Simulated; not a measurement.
# Reference phase of Br2, 2 atoms

Wanted: energy and frontier levels of the defect-free cell (PBEsol and PBE).

Method: density functional theory, PAW datasets, plane waves.

### Step 1. The system as built

2 atoms (2 Br); a = 11.000 Å, b = 11.500 Å, c = 12.000 Å, α = 90.00°, β = 90.00°, γ = 90.00°.

The runs, in order: (2) PBEsol relaxation at the Γ point alone, on 2 threads; (3) PBE single point at the Γ point alone, on 2 threads.

### Step 2. Relaxing the atoms with PBEsol

The input, in.yaml:

```yaml
crystal:
  lattice:
    - [11.000000, 0.000000, 0.000000]
    - [0.000000, 11.500000, 0.000000]
    - [0.000000, 0.000000, 12.000000]
  atoms:
    - { symbol: Br, position: [0.500000, 0.500000, 0.404167] }
    - { symbol: Br, position: [0.500000, 0.500000, 0.595833] }
kpoints:
  mp_grid: { grid: [1, 1, 1] }
hamiltonian:
  xc: pbesol
scf:
  occupations: { method: fermi_dirac, width: 0.01 }
relax:
  f_tol: 0.01
  max_steps: 80
  escape_saddle: false
  adjacent_minimum: "off"
output:
  forces: true
  eigenvalues: true
  populations: true
```

Launch:

```console
$ dft run in.yaml --threads 2 --pin off --max-ram 4750MiB --runs-dir r --events-out ev --progress --plain
```

Standard output:

```text
Pseudopotentials: kind: paw
Functional definition: PBEsol
  exchange = pbesol_x
  correlation = pbesol_c
Crystal: 2 atoms, lattice volume = 1518.000 Å³
Basis set: ecut = 420 eV, 29699 PW (Γ), exchange–correlation on 150×160×162 points (8 copies of the dense FFT grid, shifted against one another)
Bands: 11, of which v1, the nominal top of the filled ones, is band 7 counted from 1 (6 counted from 0)
Symmetry: 8 space group operations
Space group: Pmmm (ITA 47), of the structure as read, at distance tolerance 1.1e-4 Å
k-points: 1
Non-local potential: Br, projectors of the file, l = 0: 2, l = 1: 2, l = 2: 2
PAW form: soft (Blöchl's): semilocal exchange-correlation on the pseudo side does not see the compensation charge
PAW frozen core: Br, regenerated for the run's functional, and the local potential with it (the file was generated under x = pbe(κ = 0.804, μ = 0.2195149727645171), c = pbe(β = 0.06672455060314922))
PAW one-centre angular grid: Br, 110 points (default); XC on 64 Gauss nodes
Initial density: superposition of atomic densities (neutral atoms: chi_scale 0, normalization atom), corrected by the library's trained network
Initial wavefunctions: pseudopotential atomic-orbital guess
Functional: x = pbesol(κ = 0.804, μ = 0.12345679012345678), c = pbesol(β = 0.046)
SCF iter   1: F=—  HF=-5472.494812 eV  |F-HF|=—  |Δ(HF+E_count)|=         —  Δρ=3.20e-4  dr2=1.50e-3  ethr=1.77e-3  ⟨swp⟩=9.0  Hψ=93  notcnv=0
preconditioner: auto → Resta (q_TF=auto, 1.249 Å⁻¹)  ε∞=1.2  [insulator: Δε(μ)=2.197 eV  Ē_g=7.380 eV  σ=0.010 eV  W_gap=1.00  n_scr=48 (ndim 8)  ℏωp=3.0 eV  f_vac=0.891  D(μ)=0.00/eV (n_scr^D=0)  ε∞_Penn≈1.2  vacuum switching on, ρ_ref=3.9e-3 e/Å³]
SCF iter   2: F=—  HF=-5472.496035 eV  |F-HF|=—  |Δ(HF+E_count)|=   1.22e-3  Δρ=1.52e-4  dr2=1.46e-4  ethr=1.07e-5  ⟨swp⟩=5.0  Hψ=39  notcnv=0
SCF iter   3: F=—  HF=-5472.496354 eV  |F-HF|=—  |Δ(HF+E_count)|=   3.19e-4  Δρ=7.31e-5  dr2=2.83e-5  ethr=1.04e-6  ⟨swp⟩=4.0  Hψ=25  notcnv=0
SCF iter   4: F=—  HF=-5472.496521 eV  |F-HF|=—  |Δ(HF+E_count)|=   1.67e-4  Δρ=9.26e-6  dr2=1.20e-6  ethr=1.79e-8  ⟨swp⟩=10.0  Hψ=90  notcnv=0
iter 5 did not close the SCF: its close was put off for the readings that it lacked (scf_convergence_deferred on its scf_iter line)
SCF iter   5: F=-5472.496523 eV  HF=-5472.496523 eV  |F-HF|=2.81e-7  |Δ(HF+E_count)|=   1.70e-6  Δρ=2.83e-6  dr2=5.69e-8  ethr=8.54e-9  ⟨swp⟩=3.0  Hψ=20  notcnv=0
SCF iter   6: F=-5472.496523 eV  HF=-5472.496523 eV  |F-HF|=2.09e-10  |Δ(HF+E_count)|=   2.91e-7  Δρ=3.64e-7  dr2=2.24e-9  ethr=4.06e-10  ⟨swp⟩=7.0  Hψ=68  notcnv=0
SCF 1 converged in 6 iterations: F = -5472.496523 eV  dr2 = 2.24e-9
relax step   1: F+E_penalty+E_count = -5472.49652332 eV  Δ(F+E_penalty+E_count) = +0.000e0 eV  max|allowed force component| = 2.357e-1 eV/Å  Δτ_max = 0.0000 Å  (6 SCF iters, dr2 threshold 2.50e-6 eV, accepted)
Initial density: handed on by an earlier stage of this run
Initial wavefunctions: those handed on with the density
iter 1 solved again at ethr=2.73e-6 eV; its pass at ethr=3.10e-3 eV (dr2=3.83e-4 eV) is discarded
SCF iter   1: F=—  HF=-5472.498488 eV  |F-HF|=—  |Δ(HF+E_count)|=         —  Δρ=2.12e-4  dr2=3.89e-4  ethr=2.73e-6  ⟨swp⟩=3.0  Hψ=67  notcnv=0
preconditioner: auto → Resta (q_TF=auto, 1.249 Å⁻¹)  ε∞=1.2  [insulator: Δε(μ)=2.279 eV  Ē_g=7.422 eV  σ=0.010 eV  W_gap=1.00  n_scr=48 (ndim 8)  ℏωp=3.0 eV  f_vac=0.891  D(μ)=0.00/eV (n_scr^D=0)  ε∞_Penn≈1.2  vacuum switching on, ρ_ref=4.0e-3 e/Å³]
SCF iter   2: F=—  HF=-5472.498376 eV  |F-HF|=—  |Δ(HF+E_count)|=   1.11e-4  Δρ=8.47e-5  dr2=5.15e-5  ethr=2.73e-6  ⟨swp⟩=2.0  Hψ=16  notcnv=0
SCF iter   3: F=—  HF=-5472.498364 eV  |F-HF|=—  |Δ(HF+E_count)|=   1.26e-5  Δρ=3.00e-5  dr2=5.92e-6  ethr=3.68e-7  ⟨swp⟩=3.0  Hψ=19  notcnv=0
SCF iter   4: F=-5472.498363 eV  HF=-5472.498363 eV  |F-HF|=3.10e-8  |Δ(HF+E_count)|=   1.10e-6  Δρ=2.46e-6  dr2=4.05e-8  ethr=2.48e-8  ⟨swp⟩=10.0  Hψ=62  notcnv=0
SCF 2 converged in 4 iterations: F = -5472.498363 eV  dr2 = 4.05e-8
relax step   2: F+E_penalty+E_count = -5472.49836280 eV  Δ(F+E_penalty+E_count) = -1.839e-3 eV  max|allowed force component| = 3.209e-2 eV/Å  Δτ_max = 0.0089 Å  (4 SCF iters, dr2 threshold 3.47e-6 eV, accepted)
SCF iter   1: F=—  HF=-5472.498380 eV  |F-HF|=—  |Δ(HF+E_count)|=         —  Δρ=2.41e-5  dr2=5.18e-6  ethr=3.77e-7  ⟨swp⟩=3.0  Hψ=39  notcnv=0
preconditioner: auto → Resta (q_TF=auto, 1.249 Å⁻¹)  ε∞=1.2  [insulator: Δε(μ)=2.273 eV  Ē_g=7.413 eV  σ=0.010 eV  W_gap=1.00  n_scr=48 (ndim 8)  ℏωp=3.0 eV  f_vac=0.891  D(μ)=0.00/eV (n_scr^D=0)  ε∞_Penn≈1.2  vacuum switching on, ρ_ref=4.0e-3 e/Å³]
SCF iter   2: F=—  HF=-5472.498396 eV  |F-HF|=—  |Δ(HF+E_count)|=   1.55e-5  Δρ=9.51e-6  dr2=7.13e-7  ethr=3.70e-8  ⟨swp⟩=2.0  Hψ=24  notcnv=0
SCF iter   3: F=-5472.498396 eV  HF=-5472.498396 eV  |F-HF|=4.09e-8  |Δ(HF+E_count)|=   2.38e-7  Δρ=3.75e-6  dr2=8.96e-8  ethr=7.14e-10  ⟨swp⟩=8.0  Hψ=61  notcnv=0
SCF 3 converged in 3 iterations: F = -5472.498396 eV  dr2 = 8.96e-8
relax step   3: F+E_penalty+E_count = -5472.49839550 eV  Δ(F+E_penalty+E_count) = -3.270e-5 eV  max|allowed force component| = 8.009e-5 eV/Å  Δτ_max = 0.0010 Å  (3 SCF iters, accepted)
SCF converged after 3 iterations
Free energy (F): -5472.498396 eV
Harris-Foulkes:  -5472.498396 eV  (|F-HF|=4.09e-8)
Internal energy: -5472.498396 eV  (E = F + TS)
E sigma→0 (E₀):  -5472.498396 eV
Fermi energy:    -5.309408 eV
--- Per-component energies (eV) ---
  E_band       = -162.144666
  E_kinetic    = 264.078717
  E_local      = -1494.531076  (includes V_loc(G=0)·N_el)
  E_nonlocal   = 140.944399
  E_hartree    = 577.369510
  E_xc         = -519.906362
  E_vxc        = -203.546025  (∫ρ·V_xc dr)
  E_paw        = -4406.183162  (= ΣΔE_a)
  E_vpaw       = -23.830220  (= ΣTr[D̂ρ^β])
  E_aug_tail   = -0.000000  (compensation charges beyond the density's cutoff)
  E_ewald      = -34.454962
  E_core_change = 0.184541  (= ΣΔE_core)
  E_smearing   = -0.000000  (= −TS)
  E_closure    = 0.000000  (closes the sum)
  Σ components = -5472.498396   (vs F -5472.498396, Δ=0.00e0)
--- Forces (eV/Å), atoms counted from 1 ---
  atom   1  Br     0.00000000     0.00000000     0.00008009
  atom   2  Br     0.00000000     0.00000000    -0.00008009
  max |Σ_I F_I| component: 3.31e-24 eV/Å
--- Band table (eV) ---
  k-point 0: bands = ["-21.7414", "-18.8021", "-10.5568", "-8.5365", "-8.5365", "-6.4495", "-6.4495", "-4.1763", "-0.2706", "0.8025", "0.8735"]
--- Relaxed structure (3 steps of the walk, 3 accepted, 0 SCFs on fresh bases) ---
  F+E_penalty+E_count = -5472.49839550 eV   max|allowed force component| = 8.009e-5 eV/Å
  atoms:
    - { symbol: Br, position: [0.5, 0.5, 0.4048206068789207] }
    - { symbol: Br, position: [0.5, 0.5, 0.5951793931210793] }
--- Löwdin populations: 2 sites ---
  site symbol       q [e]
     0     Br      6.9650
     1     Br      6.9650
  spilling = 0.004998 (of n_electrons = 14.000000)
```

It took 9.4 s on 2 threads, shared host; peak memory 0.77 GiB.

Step by step:

```csv
accepted step,energy change (eV),largest force component (eV/Å),SCF cycles
1,0.000,0.236,6
2,-0.002,0.032,4
3,-0.002,0.000,3
```

Spacing of the frontier levels at the Γ point alone: 2.27 eV (-6.449 to -4.176 eV).

### Step 3. Single point with PBE

The input, in.yaml:

```yaml
crystal:
  lattice:
    - [11.000000, 0.000000, 0.000000]
    - [0.000000, 11.500000, 0.000000]
    - [0.000000, 0.000000, 12.000000]
  atoms:
    - { symbol: Br, position: [0.500000, 0.500000, 0.404821] }
    - { symbol: Br, position: [0.500000, 0.500000, 0.595179] }
kpoints:
  mp_grid: { grid: [1, 1, 1] }
hamiltonian:
  xc: pbe
scf:
  occupations: { method: fermi_dirac, width: 0.01 }
output:
  forces: true
  eigenvalues: true
  populations: true
```

Launch:

```console
$ dft run in.yaml --threads 2 --pin off --max-ram 4750MiB --runs-dir r --events-out ev --progress --plain
```

Standard output:

```text
[... 1 set-up line as earlier in the session ...]
Functional definition: PBE
  parameter kappa = 0.804
  parameter beta = 0.06672455060314922
  exchange = pbe_x(kappa = kappa, mu = beta*pi^2/3)
  correlation = pbe_c(beta = beta)
Crystal: 2 atoms, lattice volume = 1518.000 Å³
Basis set: ecut = 420 eV, 29699 PW (Γ), exchange–correlation on 150×160×162 points (8 copies of the dense FFT grid, shifted against one another)
Bands: 11, of which v1, the nominal top of the filled ones, is band 7 counted from 1 (6 counted from 0)
[... 2 set-up lines as earlier in the session ...]
k-points: 1
[... 5 set-up lines as earlier in the session ...]
Functional: x = pbe(κ = 0.804, μ = 0.2195149727645171), c = pbe(β = 0.06672455060314922)
SCF iter   1: F=—  HF=-5566.095601 eV  |F-HF|=—  |Δ(HF+E_count)|=         —  Δρ=2.18e-4  dr2=1.71e-4  ethr=1.77e-3  ⟨swp⟩=10.0  Hψ=91  notcnv=0
preconditioner: auto → Resta (q_TF=auto, 1.249 Å⁻¹)  ε∞=1.2  [insulator: Δε(μ)=2.299 eV  Ē_g=7.356 eV  σ=0.010 eV  W_gap=1.00  n_scr=48 (ndim 8)  ℏωp=3.0 eV  f_vac=0.891  D(μ)=0.00/eV (n_scr^D=0)  ε∞_Penn≈1.2  vacuum switching on, ρ_ref=3.9e-3 e/Å³]
SCF iter   2: F=—  HF=-5566.096680 eV  |F-HF|=—  |Δ(HF+E_count)|=   1.08e-3  Δρ=1.18e-4  dr2=5.78e-5  ethr=1.22e-6  ⟨swp⟩=5.0  Hψ=44  notcnv=0
SCF iter   3: F=—  HF=-5566.097196 eV  |F-HF|=—  |Δ(HF+E_count)|=   5.16e-4  Δρ=3.17e-5  dr2=1.56e-5  ethr=4.13e-7  ⟨swp⟩=6.0  Hψ=31  notcnv=0
SCF iter   4: F=—  HF=-5566.097238 eV  |F-HF|=—  |Δ(HF+E_count)|=   4.26e-5  Δρ=8.31e-6  dr2=7.32e-7  ethr=1.12e-7  ⟨swp⟩=6.0  Hψ=26  notcnv=0
SCF iter   5: F=—  HF=-5566.097239 eV  |F-HF|=—  |Δ(HF+E_count)|=   5.83e-7  Δρ=4.19e-6  dr2=2.01e-7  ethr=5.23e-9  ⟨swp⟩=3.0  Hψ=17  notcnv=0
SCF iter   6: F=-5566.097239 eV  HF=-5566.097239 eV  |F-HF|=1.37e-8  |Δ(HF+E_count)|=   3.03e-7  Δρ=5.74e-7  dr2=3.32e-9  ethr=7.14e-10  ⟨swp⟩=11.0  Hψ=68  notcnv=0
SCF 1 converged in 6 iterations: F = -5566.097239 eV  dr2 = 3.32e-9
SCF converged after 6 iterations
Free energy (F): -5566.097239 eV
Harris-Foulkes:  -5566.097239 eV  (|F-HF|=1.37e-8)
Internal energy: -5566.097239 eV  (E = F + TS)
E sigma→0 (E₀):  -5566.097239 eV
Fermi energy:    -5.297465 eV
--- Per-component energies (eV) ---
  E_band       = -161.963826
  E_kinetic    = 263.600836
  E_local      = -1492.855551  (includes V_loc(G=0)·N_el)
  E_nonlocal   = 140.354427
  E_hartree    = 576.805934
  E_xc         = -525.756204
  E_vxc        = -202.937995  (∫ρ·V_xc dr)
  E_paw        = -4493.792956  (= ΣΔE_a)
  E_vpaw       = -23.737620  (= ΣTr[D̂ρ^β])
  E_aug_tail   = -0.000000  (compensation charges beyond the density's cutoff)
  E_ewald      = -34.453724
  E_smearing   = -0.000000  (= −TS)
  E_closure    = -0.000000  (closes the sum)
  Σ components = -5566.097239   (vs F -5566.097239, Δ=0.00e0)
--- Forces (eV/Å), atoms counted from 1 ---
  atom   1  Br     0.00000000     0.00000000    -0.32156813
  atom   2  Br     0.00000000     0.00000000     0.32156813
  max |Σ_I F_I| component: 2.65e-23 eV/Å
--- Band table (eV) ---
  k-point 0: bands = ["-21.7200", "-18.7860", "-10.5265", "-8.5236", "-8.5236", "-6.4511", "-6.4510", "-4.1508", "-0.3321", "0.7684", "0.8215"]
--- Löwdin populations: 2 sites ---
  site symbol       q [e]
     0     Br      6.9654
     1     Br      6.9654
  spilling = 0.004936 (of n_electrons = 14.000000)
```

It took 3.5 s on 2 threads, shared host; peak memory 0.75 GiB.

Spacing of the frontier levels at the Γ point alone: 2.30 eV (-6.451 to -4.151 eV).

The largest force by PBE is 0.32 eV/Å, on Br1: the geometry is not this level's minimum.

### Step 4. Summary of results

| level | time | top filled to lowest empty (eV) | energy (eV/atom) |
| --- | --- | --- | --- |
| PBEsol, relaxation | 9.4 s (2 CPU threads) | 2.27 | -2736.2492 |
| PBE | 3.5 s (2 CPU threads) | 2.30 | -2783.0486 |

```
     quantity                             value
   relaxation  3 recorded steps, 0.00 eV gained
largest shift     0.01 Å (Br1 and others alike)
```

**In words.** The relaxation lowers the energy by 0.00 eV; the largest shift is 0.01 Å (Br1 and others alike). Spin–orbit coupling is left out, which matters for the band edges of the heavier elements here. 
